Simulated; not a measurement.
# A two-dimensional sheet of AlN of the honeycomb type: a line through an energy map, part 2 of 2

One line of a two-coordinate grid on a two-dimensional sheet of AlN of the honeycomb type (2 atoms in the cell): lattice constant a of the sheet (both vectors scaled alike) is varied, at buckling: height of Al1 above N2 = 0.714 Å.

DFT PBE, scalar-relativistic, plane waves, PAW. Earlier steps stand in the parts before.

## (11) Grid point (3.283 Å, 0.714 Å)

Contents of input.yaml:

```yaml
crystal:
  lattice:
    - [3.283, 0.0, 0.0]
    - [-1.6415, 2.8431614006, 0.0]
    - [0.0, 0.0, 28.0]
  atoms:
    - { symbol: Al, position: [0.3333333333, 0.6666666667, 0.51275] }
    - { symbol: "N", position: [0.6666666667, 0.3333333333, 0.48725] }
  periodic: [true, true, false]
basis:
  ecutwfc: 420
kpoints:
  mp_grid: { grid: [9, 9, 1] }
hamiltonian:
  xc: pbe
  pseudopotentials: { kind: paw, paw: { folder: soft_1 } }
scf:
  occupations: { method: gaussian, width: 0.02 }
output:
  forces: true
  stress: true
  eigenvalues: true
```

Run with:

```sh
$ dft run input.yaml --threads 1 --pin off --max-ram 3072MiB --backend cpu --events-out ev --progress --plain --runs-dir out
```

The log of the run:

```text
Warning: RAYON_NUM_THREADS=1 ignored (pool sized by the plan → 1); use --threads N
Engine: dft, aarch64-unknown-linux-gnu
Pseudopotentials: kind: paw
Pseudopotential: Al, paw, valence charge 3, recommended cutoff 420 eV (normal), <dir>
Pseudopotential: N, paw, valence charge 5, recommended cutoff 420 eV (normal), <dir>
Functional definition: PBE
  parameter kappa = 0.804
  parameter beta = 0.06672455060314922
  exchange = pbe_x(kappa = kappa, mu = beta*pi^2/3)
  correlation = pbe_c(beta = beta)
Crystal: 2 atoms, lattice volume = 261.355 Å³
Basis set: ecut = 420 eV, 5205 PW (Γ), exchange–correlation on 48×48×384 points (8 copies of the dense FFT grid, shifted against one another)
Bands: 8, of which v1, the nominal top of the filled ones, is band 4 counted from 1 (3 counted from 0)
Symmetry: 6 space group operations
Space group: P3m1 (ITA 156), of the structure as read, at distance tolerance 6.4e-5 Å
k-points: 12 of 81 (time reversal used)
Non-local potential: Al, projectors of the file, l = 0: 2, l = 1: 2, l = 2: 1
Non-local potential: N, projectors of the file, l = 0: 2, l = 1: 2, l = 2: 1
PAW form: soft (Blöchl's): semilocal exchange-correlation on the pseudo side does not see the compensation charge
PAW one-centre angular grid: Al, 110 points (default); XC on 64 Gauss nodes
PAW one-centre angular grid: N, 110 points (default); XC on 64 Gauss nodes
Initial density: superposition of atomic densities (neutral atoms: chi_scale 0, normalization atom)
Initial wavefunctions: pseudopotential atomic-orbital guess
Functional: x = pbe(κ = 0.804, μ = 0.2195149727645171), c = pbe(β = 0.06672455060314922)
SCF iter   1: F=—  HF=-924.571902 eV  |F-HF|=—  |Δ(HF+E_count)|=         —  Δρ=5.17e-2  dr2=1.59e1  ethr=3.10e-3  ⟨swp⟩=10.1  Hψ=1134  notcnv=0
preconditioner: auto → none  [insulator: Δε(μ)=3.646 eV  Ē_g=12.825 eV  σ=0.020 eV  W_gap=1.00  n_scr=12 (ndim 8)  ℏωp=6.5 eV  f_vac=0.778  D(μ)=0.00/eV (n_scr^D=0)  ε∞_Penn≈1.3]
SCF iter   2: F=—  HF=-934.164886 eV  |F-HF|=—  |Δ(HF+E_count)|=    9.59e0  Δρ=1.15e-1  dr2=2.70e2  ethr=3.10e-3  ⟨swp⟩=7.5  Hψ=542  notcnv=0  defer=3  recentre
preconditioner: auto → LDOS  [insulator: Δε(μ)=0.031 eV  Ē_g=6.030 eV  σ=0.020 eV  W_gap=0.69  n_scr=12 (ndim 8)  ℏωp=6.5 eV  f_vac=0.799  D(μ)=4.67/eV (n_scr^D=16)  ε∞_Penn≈2.2  β→1.0]
SCF iter   3: F=—  HF=-922.401687 eV  |F-HF|=—  |Δ(HF+E_count)|=    1.18e1  Δρ=2.84e-2  dr2=5.54e0  ethr=3.10e-3  ⟨swp⟩=4.9  Hψ=490  notcnv=0  defer=2
SCF iter   4: F=—  HF=-921.486074 eV  |F-HF|=—  |Δ(HF+E_count)|=   9.16e-1  Δρ=7.07e-3  dr2=1.99e-1  ethr=3.10e-3  ⟨swp⟩=4.9  Hψ=362  notcnv=0  defer=1
SCF iter   5: F=—  HF=-921.455216 eV  |F-HF|=—  |Δ(HF+E_count)|=   3.09e-2  Δρ=2.26e-3  dr2=1.34e-1  ethr=2.49e-3  ⟨swp⟩=4.5  Hψ=313  notcnv=0
SCF iter   6: F=—  HF=-921.443023 eV  |F-HF|=—  |Δ(HF+E_count)|=   1.22e-2  Δρ=8.05e-4  dr2=3.08e-2  ethr=1.68e-3  ⟨swp⟩=2.8  Hψ=178  notcnv=0
SCF iter   7: F=—  HF=-921.440471 eV  |F-HF|=—  |Δ(HF+E_count)|=   2.55e-3  Δρ=7.86e-4  dr2=3.06e-2  ethr=3.85e-4  ⟨swp⟩=3.4  Hψ=170  notcnv=0
SCF iter   8: F=—  HF=-921.432502 eV  |F-HF|=—  |Δ(HF+E_count)|=   7.97e-3  Δρ=4.55e-4  dr2=9.42e-3  ethr=3.83e-4  ⟨swp⟩=4.0  Hψ=183  notcnv=0
SCF iter   9: F=—  HF=-921.429249 eV  |F-HF|=—  |Δ(HF+E_count)|=   3.25e-3  Δρ=1.89e-4  dr2=8.61e-4  ethr=1.18e-4  ⟨swp⟩=4.2  Hψ=242  notcnv=0  defer=1
SCF iter  10: F=—  HF=-921.429300 eV  |F-HF|=—  |Δ(HF+E_count)|=   5.05e-5  Δρ=3.54e-5  dr2=1.26e-5  ethr=1.08e-5  ⟨swp⟩=5.9  Hψ=276  notcnv=0
SCF iter  11: F=—  HF=-921.429334 eV  |F-HF|=—  |Δ(HF+E_count)|=   3.46e-5  Δρ=1.90e-5  dr2=8.33e-7  ethr=1.57e-7  ⟨swp⟩=3.5  Hψ=226  notcnv=0
iter 12 met the thresholds in force, and the SCF goes on: an eigenvalue changes by 10.57 meV, over its tolerance of 10.00 meV (output.eigenvalues, Limitations)
SCF iter  12: F=-921.429334 eV  HF=-921.429334 eV  |F-HF|=5.98e-9  |Δ(HF+E_count)|=   2.81e-7  Δρ=2.25e-6  dr2=2.82e-8  ethr=1.25e-9  ⟨swp⟩=11.6  Hψ=999  notcnv=0
SCF iter  13: F=-921.429334 eV  HF=-921.429334 eV  |F-HF|=3.26e-9  |Δ(HF+E_count)|=   2.29e-8  Δρ=2.82e-7  dr2=2.55e-10  ethr=3.53e-10  ⟨swp⟩=7.0  Hψ=557  notcnv=0
SCF 1 converged in 13 iterations: F = -921.429334 eV  dr2 = 2.55e-10
SCF converged after 13 iterations
an eigenvalue changed by more than its tolerance at an iteration that met the thresholds in force, so the SCF went on 1 time: the last check found none over its tolerance
Free energy (F): -921.429334 eV
Harris-Foulkes:  -921.429334 eV  (|F-HF|=3.26e-9)
Internal energy: -921.429334 eV  (E = F + TS)
E sigma→0 (E₀):  -921.429334 eV
Fermi energy:    -4.984327 eV
--- Per-component energies (eV) ---
  E_band       = -79.543175
  E_kinetic    = 142.439850
  E_local      = -4136.795656  (includes V_loc(G=0)·N_el)
  E_nonlocal   = 44.713386
  E_hartree    = 1996.325954
  E_xc         = -94.041189
  E_vxc        = -100.271438  (∫ρ·V_xc dr)
  E_paw        = -596.100730  (= ΣΔE_a)
  E_vpaw       = -22.282317  (= ΣTr[D̂ρ^β])
  E_aug_tail   = 0.000833  (compensation charges beyond the density's cutoff)
  E_ewald      = 1722.028218
  E_smearing   = -0.000000  (= −TS)
  E_closure    = 0.000000  (closes the sum)
  Σ components = -921.429334   (vs F -921.429334, Δ=0.00e0)
--- Forces (eV/Å), atoms counted from 1 ---
  atom   1  Al    -0.00000000    -0.00000000    -4.38684275
  atom   2  N      0.00000000     0.00000000     4.38685851
  max |Σ_I F_I| component: 1.58e-5 eV/Å
--- 2D stress c σ (N/m, compression-positive) ---
       -7.721139       0.000000       0.000000
        0.000000      -7.721139       0.000000
        0.000000       0.000000       0.000000
  P = ½ c Tr σ = -7.7211 N/m
--- Band table (eV; the first three rows and the last of 12) ---
  k-point 0: bands = ["-18.4919", "-8.6136", "-5.5919", "-5.5919", "-4.3770", "-1.8908 (-1.9027°)", "-1.1720", "-0.1895"]
  k-point 1: bands = ["-18.3880", "-8.4968", "-6.1836", "-5.6955", "-4.1524", "-1.6237 (-1.6398°)", "-0.9062", "0.1268"]
  k-point 2: bands = ["-18.1059", "-8.3716", "-7.0321", "-5.9408", "-3.7753", "-0.9319 (-0.9487°)", "-0.1990", "0.8788"]
  k-point 11: bands = ["-17.2925", "-8.8820", "-8.2768", "-5.8856", "-2.6470", "-0.8232", "1.1237", "4.0249"]
  ° read free of the cell's end (the report's vacuum.weakly_bound_levels)
```

Run time: 4.7 s. Hardware: 1 thread of Arm Neoverse V2, shared host; peak memory 0.36 GiB.

Read from this run: gap on the mesh 1.21 eV; ionisation potential 3.85 eV (top face), 7.33 eV (bottom face); electron affinity 2.64 eV (top face), 6.12 eV (bottom face).

## (12) Results

What follows sums up all 2 parts.

| lattice constant a of the sheet (both vectors scaled alike) (Å) | step | energy (meV/atom) | slope (meV/atom per Å) | band gap on the k-mesh (eV) |
| --- | --- | --- | --- | --- |
| 2.931 | 3 | 70 | −1204 | 0.33 |
| 2.982 | 4 | 23 | −677 | 0.50 |
| 3.032 | 5 | 0.6 | −219 | 0.66 |
| 3.082 | 7 | 0 | 186 | 0.80 |
| 3.132 | 8 | 18 | 543 | 0.93 |
| 3.183 | 9 | 54 | 862 | 1.04 |
| 3.233 | 10 | 104 | 1134 | 1.13 |
| 3.283 | 11 | 167 | 1370 | 1.22 |

Energies count from the lowest point of the line. Slopes come from the forces (and the stress, where the cell changes), not from differences of energies.

| run | outcome |
| --- | --- |
| step 6, run with xc_grid 3, xc revpbe, ecutwfc left out (against step 5) | converged; the gap on the mesh goes from 0.66 to 0.69 eV; the largest force goes from 4.18 to 4.04 eV/Å |

In words: Of the points computed the energy is lowest at 3.082 Å. Energies and slopes round the minimum, fitted together, put the minimum at 3.0583 Å, with a curvature of about 8100 meV/atom per Å². The highest point computed, at 3.283 Å, lies 167 meV/atom above the lowest. This is one cut through a surface in two coordinates; the map's lowest point lies off it. The gap on the mesh closes on part of the grid.

These are semilocal Kohn-Sham gaps, which aren't the measured quantity. Such gaps usually fall short of the measured ones.
